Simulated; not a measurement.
# Cr3Cd: the cost of one run

Method: DFT PBEsol, scalar-relativistic, plane waves, PAW.

**1. Starting point**

The structure is cubic, space group Pm-3m (No. 221). The conventional cell has a = 4.151 Å, b = 4.151 Å, c = 4.151 Å, α = 90.00°, β = 90.00°, γ = 90.00°. Ti (site symmetry 4/mmm) has 4 Cd at 2.94 Å and 8 Ti at 2.94 Å as nearest neighbours. Cd (site symmetry m-3m) has 12 Ti at 2.94 Å as nearest neighbours.

As a file:

```
CELL_PARAMETERS angstrom
4.15101 0.00000 0.00000
0.00000 4.15101 0.00000
0.00000 0.00000 4.15101
ATOMIC_POSITIONS crystal
Ti 0.00000 0.50000 0.50000
Ti 0.50000 0.00000 0.50000
Ti 0.50000 0.50000 0.00000
Cd 0.00000 0.00000 0.00000
```

The structure comes from the Materials Project (structure only).

**2. Substitution of an element, cell strained: Ti → Cr, first probe**

The change: Cr takes all sites of Ti, and lengths are scaled by 0.939 as a first guess of the size; strain xx, yy, zz, yz, xz, xy = +1.9, +1.9, +1.9, +0.0, +0.0, +0.0 %.

Input file input.yaml:

```yaml
crystal:
  lattice:
    - [3.9728652557, 0.0, 0.0]
    - [0.0, 3.9728652557, 0.0]
    - [0.0, 0.0, 3.9728652557]
  atoms:
    - { symbol: Cr, position: [0.0, 0.5, 0.5], spin: 3.0 }
    - { symbol: Cr, position: [0.5, 0.0, 0.5], spin: 3.0 }
    - { symbol: Cr, position: [0.5, 0.5, 0.0], spin: 3.0 }
    - { symbol: Cd, position: [0.0, 0.0, 0.0] }
basis:
  ecutwfc: 420
kpoints:
  mp_grid: { grid: [4, 4, 4] }
hamiltonian:
  xc: pbesol
scf:
  occupations: { method: gaussian, width: 0.1 }
  lower_state_search: "off"
output:
  forces: true
  stress: true
  eigenvalues: true
  populations: true
magnetization:
  spin_polarized: true
```

What time and memory should one allow on 1 thread of an x86-64 CPU, shared host?

About 18 s, with a peak of 0.45 GiB.
